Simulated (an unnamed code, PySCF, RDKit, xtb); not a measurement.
**CrN2H4O2: which of the isomers drawn lies lowest?**

Which of a sample of isomers of CrN2H4O2 is the most stable in the gas at 298.15 K, and what are its properties? The sample is small against all isomers, and the most stable one of this formula need not be in it. One structure proposed beforehand is put among the starts (marked given), to see whether the search confirms or beats it.

Plan: many cheap relaxations first (GFN2-xTB), then density-functional screening, relaxation at PBE0-D4/def2-SVP, vibrations and a final energy. The numbers are computed, not measured.

1 further run of the same task is left out (set aside as unsound or not needed).

### Step 1. Possible bonding patterns

Isomers were drawn by moving bonds and hydrogen atoms under normal valences; this is a sample, not all of them. O–O, O–halogen and N–halogen bonds and N–N–N chains are not drawn. That gives 1 candidate.

```
label                      SMILES     spin
 c700  [NH2][Cr]([NH2])(=[O])=[O]  singlet
```

Candidates are built by distance geometry, with a force field where one applies, in up to four conformers (letters a to d). 3 more come from a given structure, shaken or with two atoms exchanged.

### Step 2. Cheap relaxation of all starts

All 7 starts are relaxed the same way. One of them, c119 (given structure shaken), in full:

File start.xyz:

```xyz
9
c119
Cr     1.202918    -0.081527    -0.505080
N     -1.131368     0.647537    -0.597014
N      0.723759    -1.024038     0.936972
O      0.412605    -1.350535    -1.682656
O      1.185659     1.214590    -0.354706
H     -1.112997     2.275683    -0.104803
H     -2.315553     1.181514    -1.159333
H      1.372048    -0.496936     2.218241
H      0.264330    -2.064094     1.476666
```

Launch:

```bash
$ xtb start.xyz --gfn 2 --opt
```

Log, cut to the lines that bear on the results:

```text
* xtb version 6.7.1
[...]
          :  # basis functions                  30          :
[...]
          :  # electrons                        32          :
[...]
          :  Hamiltonian                  GFN2-xTB          :
[...]
          :  net charge                          0          :
          :  unpaired electrons                  0          :
[...]
   *** convergence criteria satisfied after 42 iterations ***
[...]
   *** GEOMETRY OPTIMIZATION CONVERGED AFTER 31 ITERATIONS ***
[...]
   *** convergence criteria satisfied after 3 iterations ***
[...]
         ::                     SUMMARY                     ::
         :::::::::::::::::::::::::::::::::::::::::::::::::::::
         :: total energy             -18.017286578690 Eh    ::
         :: gradient norm              0.000689997157 Eh/a0 ::
         :: HOMO-LUMO gap              2.869519646487 eV    ::
         ::.................................................::
         :: SCC energy               -18.163415534812 Eh    ::
         :: -> isotropic ES            0.103274749965 Eh    ::
         :: -> anisotropic ES          0.006676986336 Eh    ::
         :: -> anisotropic XC          0.002111510228 Eh    ::
         :: -> dispersion             -0.004704907445 Eh    ::
         :: repulsion energy           0.146128956122 Eh    ::
         :: add. restraining           0.000000000000 Eh    ::
         :: total charge               0.000000000000 e     ::
         :::::::::::::::::::::::::::::::::::::::::::::::::::::
[...]
        16        2.0000           -0.4186255             -11.3914 (HOMO)
        17                         -0.3131726              -8.5219 (LUMO)
[...]
          | TOTAL ENERGY              -18.017286578690 Eh   |
          | GRADIENT NORM               0.000689997157 Eh/α |
          | HOMO-LUMO GAP               2.869519646487 eV   |
           -------------------------------------------------
[...]
```

### Step 3. What the search left

7 of the 7 relaxations converged; 5 ended on a minimum already found. 2 distinct structures remain:

```
label    start                SMILES after     spin  energy (kcal/mol)        note
c700a    given  [NH2][Cr]([NH2])([O])[O] ‡  singlet                0.0            
 c304  altered   [N][Cr]([NH2])[O].[OH2] ‡  triplet               82.5  fell apart
```

‡ marks the bonded skeleton alone, with all bonds drawn single: no Lewis structure was assigned that passes a check against the bond lengths.

GFN2-xTB has no spin polarisation, so it can't rank spin states and is rough for open shells.

### Step 4. Single points on the low minima

A choice of the minima (the low ones first, few conformers of a pattern, up to a cap) and the lowest that fell apart get a single point at r2SCAN-D4/def2-SVP on the tight-binding geometry, and one at HF/STO-3G for comparison. The lowest singlets are also tried as triplets at the same geometry (label ending in t). The first, c700a:

File input.yaml:

```yaml
crystal:
  periodic: [false, false, false]
  atoms:
    - {symbol: Cr, position_ang: [0.495320, -0.006570, -0.484650]}
    - {symbol: "N", position_ang: [-1.087160, 0.880330, -0.565310]}
    - {symbol: "N", position_ang: [0.529240, -0.873790, 1.110550]}
    - {symbol: O, position_ang: [0.428670, -1.104780, -1.570180]}
    - {symbol: O, position_ang: [1.592680, 1.078780, -0.406370]}
    - {symbol: H, position_ang: [-1.229150, 1.850790, -0.300020]}
    - {symbol: H, position_ang: [-1.934080, 0.532820, -1.006860]}
    - {symbol: H, position_ang: [0.955760, -0.518770, 1.961830]}
    - {symbol: H, position_ang: [0.248710, -1.838820, 1.261000]}
basis:
  gaussian: {orbitals: def2-SVP}
total_charge: 0
scf: {lower_state_search: "off"}
hamiltonian: {xc: r2scan, dispersion: d4}
output: {orbitals: {seedname: orbitals}}
```

Launch:

```bash
$ dft run input.yaml --threads 2 --pin off --max-ram 5220MiB --events-out events.jsonl --progress --plain --runs-dir runs
```

Log, cut to the lines that bear on the results:

```text
Warning: RAYON_NUM_THREADS=2 ignored (pool sized by the plan → 2); use --threads N
Functional definition: r2SCAN
  name "r2SCAN"
[...]
1259 factors; their error is unknown
[...]
mean field -35549.37429892 eV, -1306.4154092541 hartree, gradient 1.1e-6 eV, S^2 0.000000; 0 other end points of the search recorded, 0 dependent functions left out
reference -35549.37433134 eV, -1306.4154104455 hartree; 29, 29 occupied and 78, 78 virtual orbitals, 1259 factors
Total energy: -35549.42465849 eV, -1306.4172599342 hartree
Checks for a lower state left out: stability, starts, cluster_reference, orbital_swaps, neighbouring_geometries, increment
```

It took 2.9 s on 2 threads of Intel Xeon Platinum 8259CL at 2.50GHz (Skylake/Cascade Lake), shared host.

Relative energies in kcal/mol, each column from its lowest structure that stays in one piece:

```
 label                      SMILES     spin  GFN2-xTB  HF/STO-3G  r2SCAN-D4/def2-SVP
 c700a  [NH2][Cr]([NH2])([O])[O] ‡  singlet       0.0        0.0                 0.0
c700at  [NH2][Cr]([NH2])([O])[O] ‡  triplet         –          –                42.0
  c304   [N][Cr]([NH2])[O].[OH2] ‡  triplet      82.5       34.7                79.0
```

‡ marks the bonded skeleton alone, with all bonds drawn single: no Lewis structure was assigned that passes a check against the bond lengths.

### Step 5. Third filter: density-functional geometries

2 candidates are relaxed at PBE0-D4/def2-SVP (chosen among the lowest in one piece, with other spins of them). The first, c700a:

File input.yaml:

```yaml
crystal:
  periodic: [false, false, false]
  atoms:
    - {symbol: Cr, position_ang: [0.495320, -0.006570, -0.484650]}
    - {symbol: N, position_ang: [-1.087160, 0.880330, -0.565310]}
    - {symbol: N, position_ang: [0.529240, -0.873790, 1.110550]}
    - {symbol: O, position_ang: [0.428670, -1.104780, -1.570180]}
    - {symbol: O, position_ang: [1.592680, 1.078780, -0.406370]}
    - {symbol: H, position_ang: [-1.229150, 1.850790, -0.300020]}
    - {symbol: H, position_ang: [-1.934080, 0.532820, -1.006860]}
    - {symbol: H, position_ang: [0.955760, -0.518770, 1.961830]}
    - {symbol: H, position_ang: [0.248710, -1.838820, 1.261000]}
basis:
  gaussian:
    orbitals: def2-SVP
magnetization:
  spin_polarized: false
  initial_magnetization: 0
hamiltonian:
  xc: {name: PBE0}
  dispersion: d4
scf:
  lower_state_search: "off"
relax:
  f_tol: 0.003
```

Launch:

```bash
$ dft run input.yaml --threads 2 --pin off --max-ram 5220MiB --events-out events.jsonl --progress --plain --runs-dir runs
```

Log, cut to the lines that bear on the results:

```text
Warning: RAYON_NUM_THREADS=2 ignored (pool sized by the plan → 2); use --threads N
[...]
Functional definition: PBE0
  name "PBE0"
[...]
1231 factors; integrals over basis functions are off by at most 4.5e-4 eV
[...]
mean field -35538.09820052 eV, -1306.0010202811 hartree, gradient 5.7e-6 eV, S^2 0.000000; 0 other end points of the search recorded, 0 dependent functions left out
[...]
Atom 5 at    -1.201109     1.860901    -0.291680 Å, force     0.000387    -0.000506    -0.000103 eV/Å
Atom 6 at    -1.925484     0.503160    -1.015050 Å, force     0.000583    -0.000080     0.000143 eV/Å
Atom 7 at     0.964956    -0.490819     1.954200 Å, force    -0.000129     0.000061    -0.000576 eV/Å
Atom 8 at     0.240250    -1.848569     1.231175 Å, force     0.000116     0.000496    -0.000382 eV/Å
Dipole moment:    -0.537764     0.006905     0.525804 e Å
Checks for a lower state left out: stability, starts, cluster_reference, orbital_swaps, neighbouring_geometries, increment
```

Wall time 25 s (2 threads of Intel Xeon Platinum 8259CL at 2.50GHz (Skylake/Cascade Lake), shared host).

Energy change by step (eV): 0.0000, -0.1260, -0.1808, -0.1888, -0.1894, -0.1895, -0.1895.

After the run. Bond lengths: Cr1–N2 1.783 Å, Cr1–N3 1.783 Å, Cr1–O4 1.540 Å, Cr1–O5 1.540 Å, N2–H6 1.014 Å, N2–H7 1.014 Å, N3–H8 1.014 Å, N3–H9 1.014 Å. Some angles: N2–Cr1–N3 111.9°, N2–Cr1–O4 107.5°, N2–Cr1–O5 107.5°, N3–Cr1–O4 107.5°, N3–Cr1–O5 107.5°, O4–Cr1–O5 115.2°, Cr1–N2–H6 123.0°, Cr1–N2–H7 123.0°, Cr1–N3–H8 123.0°, Cr1–N3–H9 123.0°.

### Step 6. The relaxed candidates

```
 label     spin  r2SCAN-D4/def2-SVP (kcal/mol)  PBE0-D4/def2-SVP, relaxed (kcal/mol)  time
 c700a  singlet                            0.0                                   0.0  25 s
c700at  triplet                           42.0                                  25.1  67 s
```

c700a: Bond lengths: Cr1–N2 1.783 Å, Cr1–N3 1.783 Å, Cr1–O4 1.540 Å, Cr1–O5 1.540 Å, N2–H6 1.014 Å, N2–H7 1.014 Å, N3–H8 1.014 Å, N3–H9 1.014 Å. Some angles: N2–Cr1–N3 111.9°, N2–Cr1–O4 107.5°, N2–Cr1–O5 107.5°, N3–Cr1–O4 107.5°, N3–Cr1–O5 107.5°, O4–Cr1–O5 115.2°, Cr1–N2–H6 123.0°, Cr1–N2–H7 123.0°, Cr1–N3–H8 123.0°, Cr1–N3–H9 123.0°.

c700at: Bond lengths: Cr1–N2 1.910 Å, Cr1–N3 1.910 Å, Cr1–O4 1.555 Å, Cr1–O5 1.555 Å, N2–H6 1.018 Å, N2–H7 1.018 Å, N3–H8 1.018 Å, N3–H9 1.018 Å. Some angles: N2–Cr1–N3 79.3°, N2–Cr1–O4 111.5°, N2–Cr1–O5 111.5°, N3–Cr1–O4 111.5°, N3–Cr1–O5 111.5°, O4–Cr1–O5 123.1°, Cr1–N2–H6 123.3°, Cr1–N2–H7 123.3°, Cr1–N3–H8 123.3°, Cr1–N3–H9 123.3°.

### Step 7. Harmonic analysis of the finalists

The lowest few in one piece go on as finalists. Harmonic vibrations at PBE0-D4/def2-SVP test each finalist and give the zero-point energy and the thermal terms. The first, c700a:

File input.yaml:

```yaml
crystal:
  periodic: [false, false, false]
  atoms:
    - {symbol: Cr, position_ang: [0.433848, -0.005575, -0.424203]}
    - {symbol: N, position_ang: [-1.098695, 0.892718, -0.575585]}
    - {symbol: N, position_ang: [0.539050, -0.885534, 1.122774]}
    - {symbol: O, position_ang: [0.469702, -1.051219, -1.553681]}
    - {symbol: O, position_ang: [1.577472, 1.024927, -0.447959]}
    - {symbol: H, position_ang: [-1.201109, 1.860901, -0.291680]}
    - {symbol: H, position_ang: [-1.925484, 0.503160, -1.015050]}
    - {symbol: H, position_ang: [0.964956, -0.490819, 1.954200]}
    - {symbol: H, position_ang: [0.240250, -1.848569, 1.231175]}
basis:
  gaussian:
    orbitals: def2-SVP
hamiltonian:
  xc: pbe0
  dispersion: d4
phonons: {}
scf:
  lower_state_search: "off"
```

Launch:

```bash
$ dft run input.yaml --threads 2 --pin off --max-ram 5220MiB --events-out events.jsonl --progress --plain --runs-dir runs
```

Log, cut to the lines that bear on the results:

```text
Warning: RAYON_NUM_THREADS=2 ignored (pool sized by the plan → 2); use --threads N
[... 2 set-up lines as earlier in the session ...]
[...]
1235 factors; integrals over basis functions are off by at most 4.2e-4 eV
[...]
mean field -35538.28641512 eV, -1306.0079370401 hartree, gradient 8.5e-6 eV, S^2 0.000000; 0 other end points of the search recorded, 0 dependent functions left out
[...]
Atom 7 at     0.964956    -0.490819     1.954200 Å, force    -0.000119     0.000069    -0.000557 eV/Å
Atom 8 at     0.240250    -1.848569     1.231175 Å, force     0.000115     0.000494    -0.000379 eV/Å
Dipole moment:    -0.537763     0.006905     0.525804 e Å
Vibrations: 142.55 222.42 245.65 283.29 299.19 328.74 354.24 384.10 394.81 672.84 684.30 748.20 776.79 1146.65 1179.74 1466.31 1475.66 3597.13 3603.31 3728.55 3728.71 cm⁻¹, zero-point energy 1.578516 eV
Checks for a lower state left out: stability, starts, cluster_reference, orbital_swaps, neighbouring_geometries, increment
```

Wall time 2.9 min (2 threads of Intel Xeon Platinum 8259CL at 2.50GHz (Skylake/Cascade Lake), shared host).

### Step 8. Thermal terms of the finalists

At 298.15 K and 1 atm, ideal gas, rigid rotor and harmonic oscillator:

```
 label                      SMILES     spin  point group  lowest mode (cm⁻¹)  zero-point (kcal/mol)  G − E (kcal/mol)
 c700a  [NH2][Cr]([NH2])([O])[O] ‡  singlet          C2v                 143                   36.4              17.7
c700at  [NH2][Cr]([NH2])([O])[O] ‡  triplet          C2v                 174                   35.5              15.9
```

‡ marks the bonded skeleton alone, with all bonds drawn single: no Lewis structure was assigned that passes a check against the bond lengths.

### Step 9. Energies at the top level

Single points at CCSD(T)/def2-SVP and MP2/def2-TZVPP on the refined geometries decide the order.

c700a, CCSD(T)/def2-SVP:

Changes to input.yaml since step 7:

```diff
@@ -4,3 +4,3 @@
     - {symbol: Cr, position_ang: [0.433848, -0.005575, -0.424203]}
-    - {symbol: N, position_ang: [-1.098695, 0.892718, -0.575585]}
+    - {symbol: "N", position_ang: [-1.098695, 0.892718, -0.575585]}
     - {symbol: N, position_ang: [0.539050, -0.885534, 1.122774]}
@@ -13,9 +13,3 @@
 basis:
-  gaussian:
-    orbitals: def2-SVP
-hamiltonian:
-  xc: pbe0
-  dispersion: d4
-phonons: {}
-scf:
-  lower_state_search: "off"
+  gaussian: {orbitals: def2-SVP}
+correlation: {method: ccsd_t, frozen_orbitals: {O: 1, "N": 1, H: 0, Cr: 5}}
```

Launch:

```bash
$ dft run input.yaml --threads 2 --pin off --max-ram 5220MiB --events-out events.jsonl --progress --plain --runs-dir runs
```

Log, cut to the lines that bear on the results:

```text
Warning: RAYON_NUM_THREADS=2 ignored (pool sized by the plan → 2); use --threads N
Functional definition: HF
  name "HF"
[...]
1111 factors; integrals over basis functions are off by at most 9.4e-4 eV
[...]
mean field -35473.10309047 eV, -1303.6124940419 hartree, gradient 3.0e-6 eV, S^2 0.000000; 0 other end points of the search recorded, 0 dependent functions left out; unrestricted orbitals would lower it
[...]
unrestricted determinant -35475.48701526 eV, -1303.7001016619 hartree, S^2 2.1352
[...]
reference -35473.10309047 eV, -1303.6124940419 hartree; 20, 20 occupied and 78, 78 virtual orbitals, 1111 factors
second order -40.07436436 eV of doubles, -0.00000000 eV of singles
cycle   1  -27.40457942 eV  change     1.3e1 eV  update   6.2e-1
[...]
cycle  14  -34.53713061 eV  change   -3.1e-5 eV  update   2.4e-5
perturbative correction -2.78194964 eV, -0.1022347637 hartree
WARN: the results are in doubt because among natural orbitals full CI differs from the method by -0.096 eV
Total energy: -35510.42217072 eV, -1304.9839449454 hartree
In doubt: among natural orbitals full CI differs from the method by -0.096 eV
```

Wall time 84 s (2 threads of Intel Xeon Platinum 8259CL at 2.50GHz (Skylake/Cascade Lake), shared host); peak memory 0.61 GiB.

### Step 10. c700a at MP2/def2-TZVPP

File input.yaml:

```yaml
basis:
  gaussian: {orbitals: def2-TZVPP}
crystal:
  periodic: [false, false, false]
  atoms:
    - {symbol: Cr, position_ang: [0.433848, -0.005575, -0.424203]}
    - {symbol: N, position_ang: [-1.098695, 0.892718, -0.575585]}
    - {symbol: "N", position_ang: [0.539050, -0.885534, 1.122774]}
    - {symbol: O, position_ang: [0.469702, -1.051219, -1.553681]}
    - {symbol: O, position_ang: [1.577472, 1.024927, -0.447959]}
    - {symbol: H, position_ang: [-1.201109, 1.860901, -0.291680]}
    - {symbol: H, position_ang: [-1.925484, 0.503160, -1.015050]}
    - {symbol: H, position_ang: [0.964956, -0.490819, 1.954200]}
    - {symbol: H, position_ang: [0.240250, -1.848569, 1.231175]}
correlation: {method: mp2, frozen_orbitals: {O: 1, "N": 1, H: 0, Cr: 5}}
```

Launch:

```bash
$ dft run input.yaml --threads 2 --pin off --max-ram 5220MiB --events-out events.jsonl --progress --plain --runs-dir runs
```

Log, cut to the lines that bear on the results:

```text
Warning: RAYON_NUM_THREADS=2 ignored (pool sized by the plan → 2); use --threads N
[... 2 set-up lines as earlier in the session ...]
[...]
1575 factors; integrals over basis functions are off by at most 1.0e-3 eV
[...]
mean field -35487.03404778 eV, -1304.1244472802 hartree, gradient 1.9e-6 eV, S^2 0.000000; 0 other end points of the search recorded, 0 dependent functions left out; unrestricted orbitals would lower it
[...]
unrestricted determinant -35488.88795960 eV, -1304.1925772830 hartree, S^2 1.7258
9 core orbitals not correlated: weight in the atoms' cores, before any rotation towards them, 1.000 or more for the frozen orbitals, at most 0.000 for the correlated occupied ones
reference -35487.03404778 eV, -1304.1244472802 hartree; 20, 20 occupied and 215, 215 virtual orbitals, 1575 factors
second order -50.35459018 eV of doubles, -0.00000000 eV of singles
Total energy: -35537.38863796 eV, -1305.9749443377 hartree
```

Run time: 47 s. Hardware: 2 threads of Intel Xeon Platinum 8259CL at 2.50GHz (Skylake/Cascade Lake), shared host; peak memory 0.75 GiB.

### Step 11. c700at at CCSD(T)/def2-SVP

File input.yaml:

```yaml
crystal:
  periodic: [false, false, false]
  atoms:
    - symbol: Cr
      position_ang: [0.743949, -0.009531, -0.727381]
    - symbol: "N"
      position_ang: [-0.983330, 0.737379, -0.399155]
    - symbol: "N"
      position_ang: [0.367381, -0.729434, 1.001513]
    - symbol: O
      position_ang: [0.690656, -1.108469, -1.826808]
    - symbol: O
      position_ang: [1.856324, 1.075734, -0.663651]
    - symbol: H
      position_ang: [-1.132572, 1.574982, 0.158976]
    - symbol: H
      position_ang: [-1.850569, 0.229352, -0.557796]
    - symbol: H
      position_ang: [0.512844, -0.212084, 1.865545]
    - symbol: H
      position_ang: [-0.204693, -1.557939, 1.148747]
basis:
  gaussian:
    orbitals: def2-SVP
magnetization:
  spin_polarized: true
  initial_magnetization: 2
correlation:
  method: ccsd_t
  frozen_orbitals: {O: 1, "N": 1, H: 0, Cr: 5}
scf:
  omitted_lower_state_checks: [cluster_reference]
```

Launch:

```bash
$ dft run input.yaml --threads 2 --pin off --max-ram 5220MiB --events-out events.jsonl --progress --plain --runs-dir runs
```

Log, cut to the lines that bear on the results:

```text
Warning: RAYON_NUM_THREADS=2 ignored (pool sized by the plan → 2); use --threads N
[... 2 set-up lines as earlier in the session ...]
[...]
1117 factors; integrals over basis functions are off by at most 6.5e-4 eV
[...]
mean field -35476.11727032 eV, -1303.7232631083 hartree, gradient 9.3e-6 eV, S^2 3.403100; 24 other end points of the search recorded, 0 dependent functions left out
[...]
second order -27.06500604 eV of doubles, -0.00000000 eV of singles
cycle   1  -26.77951467 eV  change   -5.3e-1 eV  update   2.4e-1
[...]
cycle  25  -30.91482065 eV  change    1.5e-5 eV  update   4.4e-6
perturbative correction -1.94657916 eV, -0.0715354647 hartree
WARN: the results are in doubt because among natural orbitals full CI differs from the method by -0.173 eV
Total energy: -35508.97867013 eV, -1304.9308972770 hartree
In doubt: among natural orbitals full CI differs from the method by -0.173 eV
Checks for a lower state left out: cluster_reference
```

Wall time 3.4 min (2 threads of Intel Xeon Platinum 8259CL at 2.50GHz (Skylake/Cascade Lake), shared host); peak memory 1.4 GiB.

Not all finalists finished at this level, so the ranking falls back on PBE0-D4/def2-SVP.

The reference is strongly spin-contaminated for c700at (⟨S²⟩ 3.40), so the correlated energies there are unreliable.

For c700a the log finds that unrestricted Hartree-Fock orbitals lie lower, a sign to watch the closed-shell reference there.

### Step 12. Free energies and the winner

Energies in kcal/mol from c700a; G adds the thermal terms to the PBE0-D4/def2-SVP energy. The columns left of the relaxed level are at the tight-binding geometries.

```
 label                      SMILES     spin  r2SCAN-D4/def2-SVP  PBE0-D4/def2-SVP  HF/def2-SVP  MP2/def2-SVP     G  share at equilibrium     T1
 c700a  [NH2][Cr]([NH2])([O])[O] ‡  singlet                 0.0               0.0          0.0           0.0   0.0               100.0 %  0.031
c700at  [NH2][Cr]([NH2])([O])[O] ‡  triplet                42.0              25.1        -69.5         230.5  23.3               < 0.1 %  0.105
```

‡ marks the bonded skeleton alone, with all bonds drawn single: no Lewis structure was assigned that passes a check against the bond lengths.

Lowest found: c700a, `[NH2][Cr]([NH2])([O])[O]` ‡, a singlet of point group C2v. Bond lengths: Cr1–N2 1.783 Å, Cr1–N3 1.783 Å, Cr1–O4 1.540 Å, Cr1–O5 1.540 Å, N2–H6 1.014 Å, N2–H7 1.014 Å, N3–H8 1.014 Å, N3–H9 1.014 Å. Some angles: N2–Cr1–N3 111.9°, N2–Cr1–O4 107.5°, N2–Cr1–O5 107.5°, N3–Cr1–O4 107.5°, N3–Cr1–O5 107.5°, O4–Cr1–O5 115.2°, Cr1–N2–H6 123.0°, Cr1–N2–H7 123.0°, Cr1–N3–H8 123.0°, Cr1–N3–H9 123.0°.

```xyz
9

Cr    0.4338   -0.0056   -0.4242
N    -1.0987    0.8927   -0.5756
N     0.5391   -0.8855    1.1228
O     0.4697   -1.0512   -1.5537
O     1.5775    1.0249   -0.4480
H    -1.2011    1.8609   -0.2917
H    -1.9255    0.5032   -1.0151
H     0.9650   -0.4908    1.9542
H     0.2402   -1.8486    1.2312
```

‡ marks the bonded skeleton alone, with all bonds drawn single: no Lewis structure was assigned that passes a check against the bond lengths.

[end of part 1 of 2]
